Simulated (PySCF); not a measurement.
# C2H6O2Tl (Tl(OCH3)2+): the cost of one run

Computed with PySCF 2.14.0. Level: B3LYP, Tl def2-SVP with ECP60, O def2-SVP, C def2-SVP, H def2-SVP; scalar-relativistic core potentials, no spin–orbit coupling.

2 further runs of the same task are left out: 2 for a known fault of the program.

### 1 Where the work starts

11 atoms, charge 1, spin multiplicity 1.

Bond lengths: Tl1–O2 1.873 Å, Tl1–O7 1.873 Å, O2–C3 1.410 Å, C3–H4 1.090 Å, C3–H5 1.090 Å, C3–H6 1.090 Å, O7–C8 1.410 Å, C8–H9 1.090 Å, C8–H10 1.090 Å, C8–H11 1.090 Å. Angles: O2–Tl1–O7 131.8°, Tl1–O2–C3 180.0°, O2–C3–H4 109.5°, O2–C3–H5 109.5°, O2–C3–H6 109.5°, H4–C3–H5 109.5°, H4–C3–H6 109.5°, H5–C3–H6 109.5°, Tl1–O7–C8 180.0°, O7–C8–H9 109.5°, O7–C8–H10 109.5°, O7–C8–H11 109.5°, H9–C8–H10 109.5°, H9–C8–H11 109.5°, H10–C8–H11 109.5°.

Coordinates:

```xyz
11

Tl    0.00000    0.00000    0.00000
O     1.70980    0.00000    0.76520
C     2.99680    0.00000    1.34110
H     3.74820    0.00000    0.55150
H     3.11850    0.89000    1.95860
H     3.11850   -0.89000    1.95860
O    -1.70980    0.00000    0.76520
C    -2.99680    0.00000    1.34110
H    -3.74820    0.00000    0.55150
H    -3.11850   -0.89000    1.95860
H    -3.11850    0.89000    1.95860
```

Formal oxidation states: Tl +3.

### 2 SCF at the start, singlet

Input file run.py (the lines that set the calculation):

```python
mol = gto.M(atom='''
Tl     0.00000     0.00000     0.00000
O      1.70980     0.00000     0.76520
C      2.99680     0.00000     1.34110
H      3.74820     0.00000     0.55150
H      3.11850     0.89000     1.95860
H      3.11850    -0.89000     1.95860
O     -1.70980     0.00000     0.76520
C     -2.99680     0.00000     1.34110
H     -3.74820     0.00000     0.55150
H     -3.11850    -0.89000     1.95860
H     -3.11850     0.89000     1.95860''',
    basis={'Tl': 'def2-SVP', 'O': 'def2-SVP', 'C': 'def2-SVP', 'H': 'def2-SVP'},
    ecp={'Tl': 'def2-SVP'},
    charge=1, spin=0)
mf = dft.RKS(mol, xc='B3LYP')
mf.grids.atom_grid = (50, 194)
mf = mf.density_fit()  # fitting sets: Tl def2-universal-JKFIT, O def2-universal-JKFIT, C def2-universal-JKFIT, H def2-universal-JKFIT
mf.conv_tol = 1e-08; mf.max_cycle = 55
mf.kernel(dm0)  # dm0: free metal ions and neutral atoms
```

Command:

```console
$ OMP_NUM_THREADS=2 python run.py
```

**Question.** How long does this run take on 2 threads of Intel Xeon Platinum 8488C (Sapphire Rapids), shared host, and how much memory does it need?

About 3.9 s, with a peak of 0.67 GiB.
